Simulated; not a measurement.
# La2Au: from a guess to a relaxed structure, part 2 of 3

The task: take a trial cell of La2Au to zero force and stress.

DFT PBE, scalar-relativistic, plane waves, PAW. Earlier steps stand in the parts before.

### Step 3. Coarse relaxation

input.yaml

```yaml
crystal:
  lattice:
    - [3.39003255, 0.0, 0.0]
    - [-1.69501627, 2.93585431, 0.0]
    - [0.0, 0.0, 8.16275771]
  atoms:
    - { symbol: La, position: [0.0, 0.0, 0.16487645] }
    - { symbol: La, position: [0.0, 0.0, 0.83512355] }
    - { symbol: Au, position: [0.0, 0.0, 0.5] }
basis:
  ecutwfc: 420
kpoints:
  mp_grid: { grid: [6, 6, 2] }
hamiltonian:
  xc: pbe
scf:
  occupations: { method: gaussian, width: 0.1 }
  lower_state_search: "off"
output:
  forces: true
  stress: true
  eigenvalues: true
relax:
  adjacent_minimum: "off"
  f_tol: 0.04
  max_steps: 70
  cell: { stress_tol: 0.4 }
```

The run is started by

```console
$ dft run input.yaml --threads 1 --pin off --max-ram 2048MiB --backend cpu --events-out ev --progress --plain --runs-dir out
```

Output:

```text
Warning: RAYON_NUM_THREADS=1 ignored (pool sized by the plan → 1); use --threads N
Engine: dft, aarch64-unknown-linux-gnu
Pseudopotentials: kind: paw
Pseudopotential: La, paw, valence charge 11, recommended cutoff 420 eV (normal), La.paw
Pseudopotential: Au, paw, valence charge 19, recommended cutoff 420 eV (normal), Au.paw
Functional definition: PBE
  parameter kappa = 0.804
  parameter beta = 0.06672455060314922
  exchange = pbe_x(kappa = kappa, mu = beta*pi^2/3)
  correlation = pbe_c(beta = beta)
Crystal: 3 atoms, lattice volume = 81.241 Å³
Basis set: ecut = 420 eV, 1587 PW (Γ), exchange–correlation on 48×48×120 points (8 copies of the dense FFT grid, shifted against one another)
Bands: 25, of which v1, the nominal top of the filled ones, is band 21 counted from 1 (20 counted from 0)
Symmetry: 24 space group operations
Space group: P6/mmm (ITA 191), of the structure as read, at distance tolerance 4.3e-5 Å
k-points: 14 of 72
Non-local potential: La, projectors of the file, l = 0: 3, l = 1: 2, l = 2: 2, l = 3: 3
Non-local potential: Au, projectors of the file, l = 0: 3, l = 1: 2, l = 2: 2, l = 3: 1
PAW form: soft (Blöchl's): semilocal exchange-correlation on the pseudo side does not see the compensation charge
PAW one-centre angular grid: La, 590 points (default); XC on 64 Gauss nodes
PAW one-centre angular grid: Au, 590 points (default); XC on 64 Gauss nodes
Initial density: superposition of atomic densities (neutral atoms: chi_scale 0, normalization atom), corrected by the library's trained network
Initial wavefunctions: pseudopotential atomic-orbital guess
Functional: x = pbe(κ = 0.804, μ = 0.2195149727645171), c = pbe(β = 0.06672455060314922)
SCF iter   1: F=—  HF=-25648.309884 eV  |F-HF|=—  |Δ(HF+E_count)|=         —  Δρ=1.14e-2  dr2=9.76e-1  ethr=1.77e-3  ⟨swp⟩=6.6  Hψ=1582  notcnv=0
preconditioner: auto → Kerker (q_TF=auto, 2.434 Å⁻¹)  [metal: Δε(μ)=0.070 eV  Ē_g=10.041 eV  σ=0.100 eV  W_gap=0.38  n_scr=24 (ndim 8)  ℏωp=22.2 eV  f_vac=0.000  D(μ)=6.07/eV (n_scr^D=50)]
SCF iter   2: F=—  HF=-25648.229067 eV  |F-HF|=—  |Δ(HF+E_count)|=   8.08e-2  Δρ=6.34e-3  dr2=3.96e-1  ethr=1.77e-3  ⟨swp⟩=2.5  Hψ=523  notcnv=0
SCF iter   3: F=—  HF=-25648.170886 eV  |F-HF|=—  |Δ(HF+E_count)|=   5.82e-2  Δρ=2.87e-3  dr2=6.65e-2  ethr=9.67e-4  ⟨swp⟩=3.0  Hψ=475  notcnv=0  defer=1
SCF iter   4: F=—  HF=-25648.163376 eV  |F-HF|=—  |Δ(HF+E_count)|=   7.51e-3  Δρ=2.21e-3  dr2=1.28e-2  ethr=1.62e-4  ⟨swp⟩=2.5  Hψ=640  notcnv=0  defer=2
SCF iter   5: F=—  HF=-25648.162707 eV  |F-HF|=—  |Δ(HF+E_count)|=   6.69e-4  Δρ=6.51e-4  dr2=2.35e-3  ethr=3.12e-5  ⟨swp⟩=2.0  Hψ=553  notcnv=0  defer=2
SCF iter   6: F=—  HF=-25648.162518 eV  |F-HF|=—  |Δ(HF+E_count)|=   1.89e-4  Δρ=3.36e-4  dr2=6.31e-4  ethr=5.74e-6  ⟨swp⟩=1.2  Hψ=351  notcnv=0  defer=2
SCF iter   7: F=—  HF=-25648.162450 eV  |F-HF|=—  |Δ(HF+E_count)|=   6.80e-5  Δρ=8.11e-5  dr2=4.98e-5  ethr=1.54e-6  ⟨swp⟩=1.4  Hψ=374  notcnv=0  defer=2
SCF iter   8: F=—  HF=-25648.162459 eV  |F-HF|=—  |Δ(HF+E_count)|=   8.91e-6  Δρ=8.58e-6  dr2=7.60e-8  ethr=2.44e-10  ⟨swp⟩=7.9  Hψ=2190  notcnv=0
SCF iter   9: F=-25648.162459 eV  HF=-25648.162459 eV  |F-HF|=3.12e-8  |Δ(HF+E_count)|=   2.74e-9  Δρ=3.71e-6  dr2=3.73e-8  ethr=1.85e-10  ⟨swp⟩=3.1  Hψ=1370  notcnv=0
SCF 1 converged in 9 iterations: F = -25648.162459 eV  dr2 = 3.73e-8
relax step   1: F+E_penalty+E_count = -25648.16245919 eV  Δ(F+E_penalty+E_count) = +0.000e0 eV  max|allowed force component| = 1.199e0 eV/Å  Δτ_max = 0.0000 Å  P = +9.828 GPa  Ω = 81.241 Å³  (9 SCF iters, dr2 threshold 1.00e-7 eV, accepted)
Crystal: 3 atoms, lattice volume = 85.936 Å³
Basis set: ecut = 420 eV, 1709 PW (Γ), exchange–correlation on 48×48×120 points (8 copies of the dense FFT grid, shifted against one another)
Initial density: handed on by an earlier stage of this run
Initial wavefunctions: those handed on with the density
SCF iter   1: F=—  HF=-25649.404120 eV  |F-HF|=—  |Δ(HF+E_count)|=         —  Δρ=2.52e-2  dr2=5.54e0  ethr=3.10e-3  ⟨swp⟩=10.9  Hψ=2247  notcnv=0
preconditioner: auto → Kerker (q_TF=auto, 2.412 Å⁻¹)  [metal: Δε(μ)=0.023 eV  Ē_g=10.042 eV  σ=0.100 eV  W_gap=0.13  n_scr=24 (ndim 8)  ℏωp=21.6 eV  f_vac=0.000  D(μ)=6.66/eV (n_scr^D=70)]
SCF iter   2: F=—  HF=-25648.967808 eV  |F-HF|=—  |Δ(HF+E_count)|=   4.36e-1  Δρ=1.40e-2  dr2=1.86e0  ethr=3.10e-3  ⟨swp⟩=3.6  Hψ=605  notcnv=0  defer=3
SCF iter   3: F=—  HF=-25648.724053 eV  |F-HF|=—  |Δ(HF+E_count)|=   2.44e-1  Δρ=5.11e-3  dr2=2.40e-1  ethr=3.10e-3  ⟨swp⟩=3.5  Hψ=545  notcnv=0  defer=3
SCF iter   4: F=—  HF=-25648.697400 eV  |F-HF|=—  |Δ(HF+E_count)|=   2.67e-2  Δρ=2.47e-3  dr2=1.75e-2  ethr=5.87e-4  ⟨swp⟩=3.8  Hψ=715  notcnv=0  defer=3
SCF iter   5: F=—  HF=-25648.694617 eV  |F-HF|=—  |Δ(HF+E_count)|=   2.78e-3  Δρ=9.52e-4  dr2=5.94e-4  ethr=4.27e-5  ⟨swp⟩=2.1  Hψ=575  notcnv=0  defer=3
SCF iter   6: F=—  HF=-25648.694686 eV  |F-HF|=—  |Δ(HF+E_count)|=   6.86e-5  Δρ=3.02e-4  dr2=1.57e-4  ethr=1.45e-6  ⟨swp⟩=2.0  Hψ=629  notcnv=0  defer=3
SCF iter   7: F=—  HF=-25648.694672 eV  |F-HF|=—  |Δ(HF+E_count)|=   1.40e-5  Δρ=6.07e-5  dr2=6.20e-6  ethr=3.83e-7  ⟨swp⟩=2.0  Hψ=471  notcnv=0  defer=3
SCF iter   8: F=—  HF=-25648.694673 eV  |F-HF|=—  |Δ(HF+E_count)|=   8.69e-7  Δρ=1.60e-5  dr2=4.13e-7  ethr=1.51e-8  ⟨swp⟩=2.0  Hψ=603  notcnv=0  defer=3
SCF iter   9: F=-25648.694673 eV  HF=-25648.694673 eV  |F-HF|=2.66e-10  |Δ(HF+E_count)|=   1.86e-8  Δρ=2.98e-6  dr2=8.29e-9  ethr=7.32e-10  ⟨swp⟩=10.6  Hψ=2044  notcnv=0
SCF 2 converged in 9 iterations: F = -25648.694673 eV  dr2 = 8.29e-9
relax step   2: F+E_penalty+E_count = -25648.69467290 eV  Δ(F+E_penalty+E_count) = -5.322e-1 eV  max|allowed force component| = 2.452e-1 eV/Å  Δτ_max = 0.0590 Å  P = +4.753 GPa  Ω = 85.936 Å³  energy of the carried Pulay correction = -5.587e-4 eV  (9 SCF iters, dr2 threshold 3.00e-7 eV, accepted)
Crystal: 3 atoms, lattice volume = 91.348 Å³
Basis set: ecut = 420 eV, 1757 PW (Γ), exchange–correlation on 48×48×120 points (8 copies of the dense FFT grid, shifted against one another)
SCF iter   1: F=—  HF=-25649.219974 eV  |F-HF|=—  |Δ(HF+E_count)|=         —  Δρ=1.74e-2  dr2=2.91e0  ethr=3.10e-3  ⟨swp⟩=10.9  Hψ=2233  notcnv=0
preconditioner: auto → Kerker (q_TF=auto, 2.387 Å⁻¹)  [metal: Δε(μ)=0.031 eV  Ē_g=9.866 eV  σ=0.100 eV  W_gap=0.17  n_scr=24 (ndim 8)  ℏωp=20.9 eV  f_vac=0.000  D(μ)=5.74/eV (n_scr^D=50)]
SCF iter   2: F=—  HF=-25648.995115 eV  |F-HF|=—  |Δ(HF+E_count)|=   2.25e-1  Δρ=9.10e-3  dr2=1.10e0  ethr=3.10e-3  ⟨swp⟩=2.9  Hψ=547  notcnv=0  defer=1
SCF iter   3: F=—  HF=-25648.864873 eV  |F-HF|=—  |Δ(HF+E_count)|=   1.30e-1  Δρ=3.33e-3  dr2=1.34e-1  ethr=2.68e-3  ⟨swp⟩=3.4  Hψ=481  notcnv=0  defer=1
SCF iter   4: F=—  HF=-25648.849768 eV  |F-HF|=—  |Δ(HF+E_count)|=   1.51e-2  Δρ=2.12e-3  dr2=6.36e-3  ethr=3.26e-4  ⟨swp⟩=2.9  Hψ=749  notcnv=0  defer=2
SCF iter   5: F=—  HF=-25648.849657 eV  |F-HF|=—  |Δ(HF+E_count)|=   1.12e-4  Δρ=8.46e-4  dr2=4.16e-3  ethr=1.55e-5  ⟨swp⟩=2.0  Hψ=529  notcnv=0  defer=2
SCF iter   6: F=—  HF=-25648.849377 eV  |F-HF|=—  |Δ(HF+E_count)|=   2.80e-4  Δρ=3.49e-4  dr2=6.52e-4  ethr=1.01e-5  ⟨swp⟩=1.4  Hψ=372  notcnv=0  defer=2
SCF iter   7: F=—  HF=-25648.849328 eV  |F-HF|=—  |Δ(HF+E_count)|=   4.90e-5  Δρ=5.18e-5  dr2=1.72e-5  ethr=1.59e-6  ⟨swp⟩=1.6  Hψ=448  notcnv=0  defer=2
SCF iter   8: F=—  HF=-25648.849280 eV  |F-HF|=—  |Δ(HF+E_count)|=   4.85e-5  Δρ=1.16e-5  dr2=3.32e-7  ethr=4.18e-8  ⟨swp⟩=2.0  Hψ=570  notcnv=0  defer=2
SCF iter   9: F=-25648.849280 eV  HF=-25648.849280 eV  |F-HF|=1.01e-7  |Δ(HF+E_count)|=   1.33e-8  Δρ=5.20e-6  dr2=1.13e-7  ethr=7.32e-10  ⟨swp⟩=9.6  Hψ=2092  notcnv=0
SCF 3 converged in 9 iterations: F = -25648.849280 eV  dr2 = 1.13e-7
relax step   3: F+E_penalty+E_count = -25648.84927951 eV  Δ(F+E_penalty+E_count) = -1.546e-1 eV  max|allowed force component| = 1.643e-1 eV/Å  Δτ_max = 0.0201 Å  P = +1.410 GPa  Ω = 91.348 Å³  energy of the carried Pulay correction = -1.165e-3 eV  (9 SCF iters, dr2 threshold 3.00e-7 eV, accepted)
Crystal: 3 atoms, lattice volume = 93.988 Å³
Basis set: ecut = 420 eV, 1837 PW (Γ), exchange–correlation on 48×48×120 points (8 copies of the dense FFT grid, shifted against one another)
iter 1 solved again at ethr=1.89e-3 eV; its pass at ethr=3.10e-3 eV (dr2=7.77e-1 eV) is discarded
SCF iter   1: F=—  HF=-25648.976035 eV  |F-HF|=—  |Δ(HF+E_count)|=         —  Δρ=8.85e-3  dr2=7.82e-1  ethr=1.89e-3  ⟨swp⟩=1.4  Hψ=2436  notcnv=0
preconditioner: auto → Kerker (q_TF=auto, 2.376 Å⁻¹)  [metal: Δε(μ)=0.053 eV  Ē_g=9.608 eV  σ=0.100 eV  W_gap=0.29  n_scr=24 (ndim 8)  ℏωp=20.6 eV  f_vac=0.000  D(μ)=5.83/eV (n_scr^D=50)]
SCF iter   2: F=—  HF=-25648.915709 eV  |F-HF|=—  |Δ(HF+E_count)|=   6.03e-2  Δρ=4.82e-3  dr2=3.26e-1  ethr=1.89e-3  ⟨swp⟩=2.4  Hψ=486  notcnv=0
SCF iter   3: F=—  HF=-25648.876871 eV  |F-HF|=—  |Δ(HF+E_count)|=   3.88e-2  Δρ=1.58e-3  dr2=2.15e-2  ethr=7.96e-4  ⟨swp⟩=2.9  Hψ=630  notcnv=0  defer=1
SCF iter   4: F=—  HF=-25648.874738 eV  |F-HF|=—  |Δ(HF+E_count)|=   2.13e-3  Δρ=9.93e-4  dr2=1.20e-3  ethr=5.25e-5  ⟨swp⟩=2.0  Hψ=533  notcnv=0  defer=1
SCF iter   5: F=—  HF=-25648.874824 eV  |F-HF|=—  |Δ(HF+E_count)|=   8.60e-5  Δρ=4.46e-4  dr2=1.33e-3  ethr=2.93e-6  ⟨swp⟩=2.0  Hψ=593  notcnv=0  defer=1
SCF iter   6: F=—  HF=-25648.874709 eV  |F-HF|=—  |Δ(HF+E_count)|=   1.15e-4  Δρ=9.96e-5  dr2=1.61e-5  ethr=2.93e-6  ⟨swp⟩=1.6  Hψ=409  notcnv=0  defer=1
SCF iter   7: F=—  HF=-25648.874641 eV  |F-HF|=—  |Δ(HF+E_count)|=   6.83e-5  Δρ=2.85e-5  dr2=1.91e-6  ethr=3.91e-8  ⟨swp⟩=2.0  Hψ=625  notcnv=0  defer=1
SCF iter   8: F=-25648.874641 eV  HF=-25648.874641 eV  |F-HF|=2.76e-8  |Δ(HF+E_count)|=   9.49e-9  Δρ=5.68e-6  dr2=6.60e-8  ethr=7.32e-10  ⟨swp⟩=11.3  Hψ=2177  notcnv=0
SCF 4 converged in 8 iterations: F = -25648.874641 eV  dr2 = 6.60e-8
relax step   4: F+E_penalty+E_count = -25648.87464062 eV  Δ(F+E_penalty+E_count) = -2.536e-2 eV  max|allowed force component| = 1.332e-1 eV/Å  Δτ_max = 0.0182 Å  P = +0.323 GPa  Ω = 93.988 Å³  energy of the carried Pulay correction = -1.448e-3 eV  (8 SCF iters, dr2 threshold 3.00e-7 eV, accepted)
Crystal: 3 atoms, lattice volume = 95.643 Å³
Basis set: ecut = 420 eV, 1861 PW (Γ), exchange–correlation on 48×48×120 points (8 copies of the dense FFT grid, shifted against one another)
iter 1 solved again at ethr=2.16e-3 eV; its pass at ethr=3.10e-3 eV (dr2=8.84e-1 eV) is discarded
SCF iter   1: F=—  HF=-25648.997491 eV  |F-HF|=—  |Δ(HF+E_count)|=         —  Δρ=9.17e-3  dr2=8.93e-1  ethr=2.16e-3  ⟨swp⟩=1.1  Hψ=2438  notcnv=0
preconditioner: auto → Kerker (q_TF=auto, 2.369 Å⁻¹)  [metal: Δε(μ)=0.022 eV  Ē_g=9.569 eV  σ=0.100 eV  W_gap=0.12  n_scr=24 (ndim 8)  ℏωp=20.4 eV  f_vac=0.000  D(μ)=5.04/eV (n_scr^D=50)]
SCF iter   2: F=—  HF=-25648.929908 eV  |F-HF|=—  |Δ(HF+E_count)|=   6.76e-2  Δρ=5.37e-3  dr2=3.83e-1  ethr=2.16e-3  ⟨swp⟩=2.6  Hψ=630  notcnv=0
SCF iter   3: F=—  HF=-25648.882897 eV  |F-HF|=—  |Δ(HF+E_count)|=   4.70e-2  Δρ=1.51e-3  dr2=1.15e-2  ethr=9.35e-4  ⟨swp⟩=3.0  Hψ=626  notcnv=0  defer=3
SCF iter   4: F=—  HF=-25648.882054 eV  |F-HF|=—  |Δ(HF+E_count)|=   8.43e-4  Δρ=8.25e-4  dr2=8.23e-4  ethr=2.81e-5  ⟨swp⟩=2.0  Hψ=588  notcnv=0  defer=3
SCF iter   5: F=—  HF=-25648.882071 eV  |F-HF|=—  |Δ(HF+E_count)|=   1.74e-5  Δρ=3.69e-4  dr2=7.15e-4  ethr=2.01e-6  ⟨swp⟩=2.3  Hψ=611  notcnv=0  defer=3
SCF iter   6: F=—  HF=-25648.882023 eV  |F-HF|=—  |Δ(HF+E_count)|=   4.85e-5  Δρ=9.56e-5  dr2=8.93e-6  ethr=1.74e-6  ⟨swp⟩=1.6  Hψ=389  notcnv=0  defer=3
SCF iter   7: F=—  HF=-25648.882060 eV  |F-HF|=—  |Δ(HF+E_count)|=   3.69e-5  Δρ=2.31e-5  dr2=1.13e-6  ethr=2.18e-8  ⟨swp⟩=2.3  Hψ=643  notcnv=0  defer=3
SCF iter   8: F=-25648.882060 eV  HF=-25648.882060 eV  |F-HF|=5.75e-8  |Δ(HF+E_count)|=   1.79e-7  Δρ=6.32e-6  dr2=9.61e-8  ethr=7.32e-10  ⟨swp⟩=10.5  Hψ=2204  notcnv=0
SCF 5 converged in 8 iterations: F = -25648.882060 eV  dr2 = 9.61e-8
relax step   5: F+E_penalty+E_count = -25648.88205969 eV  Δ(F+E_penalty+E_count) = -7.419e-3 eV  max|allowed force component| = 1.772e-2 eV/Å  Δτ_max = 0.0421 Å  P = +0.001 GPa  Ω = 95.643 Å³  energy of the carried Pulay correction = -1.620e-3 eV  (8 SCF iters, dr2 threshold 3.00e-7 eV, accepted)
Basis set: ecut = 420 eV, 1861 PW (Γ), exchange–correlation on 48×48×128 points (8 copies of the dense FFT grid, shifted against one another)
Initial wavefunctions: pseudopotential atomic-orbital guess (no wavefunctions were taken with the density)
iter 1 solved again at ethr=3.01e-7 eV; its pass at ethr=3.10e-3 eV (dr2=1.23e-4 eV) is discarded
SCF iter   1: F=—  HF=-25648.879285 eV  |F-HF|=—  |Δ(HF+E_count)|=         —  Δρ=1.17e-3  dr2=4.02e-5  ethr=3.01e-7  ⟨swp⟩=3.9  Hψ=2874  notcnv=0
preconditioner: auto → Kerker (q_TF=auto, 2.369 Å⁻¹)  [metal: Δε(μ)=0.034 eV  Ē_g=9.450 eV  σ=0.100 eV  W_gap=0.19  n_scr=24 (ndim 8)  ℏωp=20.4 eV  f_vac=0.000  D(μ)=5.44/eV (n_scr^D=50)]
SCF iter   2: F=—  HF=-25648.884160 eV  |F-HF|=—  |Δ(HF+E_count)|=   4.87e-3  Δρ=5.94e-4  dr2=9.65e-6  ethr=9.79e-8  ⟨swp⟩=2.0  Hψ=486  notcnv=0
SCF iter   3: F=—  HF=-25648.885783 eV  |F-HF|=—  |Δ(HF+E_count)|=   1.62e-3  Δρ=3.88e-5  dr2=8.25e-7  ethr=2.35e-8  ⟨swp⟩=2.1  Hψ=567  notcnv=0
SCF iter   4: F=—  HF=-25648.885796 eV  |F-HF|=—  |Δ(HF+E_count)|=   1.30e-5  Δρ=5.73e-6  dr2=4.43e-8  ethr=2.01e-9  ⟨swp⟩=2.0  Hψ=477  notcnv=0
SCF iter   5: F=—  HF=-25648.885796 eV  |F-HF|=—  |Δ(HF+E_count)|=   4.94e-8  Δρ=2.06e-6  dr2=1.79e-8  ethr=1.08e-10  ⟨swp⟩=2.1  Hψ=468  notcnv=0
SCF iter   6: F=-25648.885796 eV  HF=-25648.885796 eV  |F-HF|=8.66e-10  |Δ(HF+E_count)|=  3.97e-10  Δρ=7.10e-7  dr2=1.76e-9  ethr=4.68e-12  ⟨swp⟩=4.9  Hψ=1573  notcnv=0
SCF 6 converged in 6 iterations: F = -25648.885796 eV  dr2 = 1.76e-9
relax step   6: F+E_penalty+E_count = -25648.88579599 eV  Δ(F+E_penalty+E_count) = -3.736e-3 eV  max|allowed force component| = 1.774e-2 eV/Å  Δτ_max = 0.0000 Å  P = +0.076 GPa  Ω = 95.643 Å³  stress off target by 1.43e-1 GPa  SCF on the basis re-selected at this cell (its energy is not comparable with the rows above)  (6 SCF iters)
basis re-selected at this cell: Δ(F+E_penalty+E_count) = -3.736e-3 eV, ΔP = +0.075 GPa vs the last step (what re-selecting the basis moved, of the pressure what is left beyond the Pulay correction that the steps carried, after the strain that the cell walked since its last selection, with what the two solves' SCF thresholds leave and, on support functions, any second-order correction that the steps lacked; it is no measure of the basis error at this ecutwfc). The dense FFT grid was sized anew with the basis: this SCF ran on 24×24×64 points, the steps before it on 24×24×60, so part of this shift can come from that change (see relax.cell in the input reference). This SCF's stress stands 1.43e-1 GPa from its target on what of the cell is left free (relax.cell.stress_tol is 4.00e-1 GPa) and its largest allowed force component is 1.77e-2 eV/Å (relax.f_tol is 4.00e-2 eV/Å): within both
SCF converged after 6 iterations
Free energy (F): -25648.885796 eV
Harris-Foulkes:  -25648.885796 eV  (|F-HF|=8.66e-10)
Internal energy: -25648.858580 eV  (E = F + TS)
E sigma→0 (E₀):  -25648.872188 eV
Entropy (-TS):   -0.027216 eV (-9.072 meV/atom)
Fermi energy:    11.823711 eV
--- Per-component energies (eV) ---
  E_band       = -439.567255
  E_kinetic    = 994.368337
  E_local      = -3996.042871  (includes V_loc(G=0)·N_el)
  E_nonlocal   = 262.927526
  E_hartree    = 1679.316533
  E_xc         = -507.180024
  E_vxc        = -570.960403  (∫ρ·V_xc dr)
  E_paw        = -20538.988887  (= ΣΔE_a)
  E_vpaw       = -488.494326  (= ΣTr[D̂ρ^β])
  E_aug_tail   = 0.001419  (compensation charges beyond the density's cutoff)
  E_ewald      = -3543.260612
  E_smearing   = -0.027216  (= −TS)
  E_closure    = 0.000000  (closes the sum)
  Σ components = -25648.885796   (vs F -25648.885796, Δ=0.00e0)
--- Forces (eV/Å), atoms counted from 1 ---
  atom   1  La    -0.00000000    -0.00000000    -0.01773920
  atom   2  La     0.00000000     0.00000000     0.01773920
  atom   3  Au     0.00000000    -0.00000000     0.00000000
  max |Σ_I F_I| component: 3.47e-18 eV/Å
--- Stress (GPa, compression-positive) ---
        0.143322      -0.000000       0.000000
        0.000000       0.143322      -0.000000
        0.000000      -0.000000      -0.059136
  P = ⅓ Tr σ = 0.0758 GPa (0.758 kbar)
--- Band table (eV; the first three rows and the last of 14) ---
  k-point 0: bands = ["-93.3064", "-45.0158", "-44.5977", "-44.5977", "-21.1036", "-20.9814", "-5.4824", "-4.4692", "-3.7429", "-3.7429", "-3.6518", "-3.6518", "6.6097", "7.2990", "8.3427", "8.3427", "8.3876", "8.3876", "9.8513", "10.3799", "12.5453", "12.8120", "13.0845", "13.1600", "13.2525"]
  k-point 1: bands = ["-93.3064", "-45.0158", "-44.5977", "-44.5977", "-21.1007", "-20.9845", "-5.4155", "-4.5572", "-3.7451", "-3.7451", "-3.6496", "-3.6496", "6.7704", "7.5790", "8.3394", "8.3394", "8.3876", "8.3876", "9.3857", "10.6948", "11.0851", "13.0308", "13.0856", "13.1588", "13.6029"]
  k-point 2: bands = ["-93.3063", "-45.0155", "-44.6012", "-44.5987", "-21.0321", "-20.9112", "-5.3930", "-4.3987", "-4.2824", "-4.1693", "-3.8605", "-3.7664", "7.0971", "7.3948", "8.0599", "8.2991", "8.3170", "8.5913", "10.6094", "11.2624", "12.1673", "12.5039", "12.6332", "12.9451", "13.2365"]
  k-point 13: bands = ["-93.3061", "-45.0143", "-44.6078", "-44.6078", "-20.7662", "-20.6562", "-5.1309", "-5.1309", "-4.9971", "-4.9921", "-4.9921", "-4.2120", "7.6830", "7.6830", "7.7696", "8.4411", "8.4411", "11.5287", "11.5287", "11.8618", "12.4943", "12.4943", "12.8002", "13.1422", "13.1422"]
--- Relaxed structure (5 steps of the walk, 5 accepted, 1 SCFs on fresh bases) ---
  F+E_penalty+E_count = -25648.88579599 eV   max|allowed force component| = 1.774e-2 eV/Å   (the final SCF, on the basis selected at the relaxed cell)
  cell:  # Å, volume = 95.6432 Å³
    - [3.47713191889941, -2.960920070411264e-9, 3.617960638062964e-33]
    - [-1.7385659568854732, 3.011284575557082, -1.6321912725532046e-33]
    - [1.0163508734242509e-32, -2.900078571117561e-33, 9.134423072390053]
  atoms:
    - { symbol: La, position: [3.2613767020928966e-34, 4.372109309930613e-35, 0.1819603394907223] }
    - { symbol: La, position: [-1.6259831187330633e-34, -4.370329771168019e-35, 0.8180396605092779] }
    - { symbol: Au, position: [-1.635393583359829e-34, -1.779538762602594e-38, 0.5000000000000001] }
```

It took 14 s on 1 thread of Arm Neoverse V2, shared host; peak memory 0.37 GiB.

Step by step:

```csv
step,energy from step 1 (eV/cell),largest force component (eV/Å),pressure (GPa),volume (Å³)
1,0.0000,1.1987,9.83,81.24
2,-0.5322,0.2452,4.75,85.94
3,-0.6868,0.1643,1.41,91.35
4,-0.7122,0.1332,0.32,93.99
5,-0.7196,0.0177,0.00,95.64
6,-0.7233,0.0177,0.08,95.64
```

Step 1 is the start. Step 6 repeats the geometry before it on a plane-wave basis chosen anew for that cell, so its energy need not be comparable with the rows above.

|  | before | after | change |
| --- | --- | --- | --- |
| a (Å) | 3.390 | 3.477 | +2.6 % |
| b (Å) | 3.390 | 3.477 | +2.6 % |
| c (Å) | 8.163 | 9.134 | +11.9 % |
| volume (Å³/atom) | 27.08 | 31.88 | +17.7 % |
| shortest distance (Å) | 2.692 | 2.905 | +7.9 % |
| space group (0.01 Å) | P6/mmm | P6/mmm | same |

Forces and stress were held to the start's 24 operations: a distortion of lower symmetry was not tested.

(Continued in part 3 of 3.)
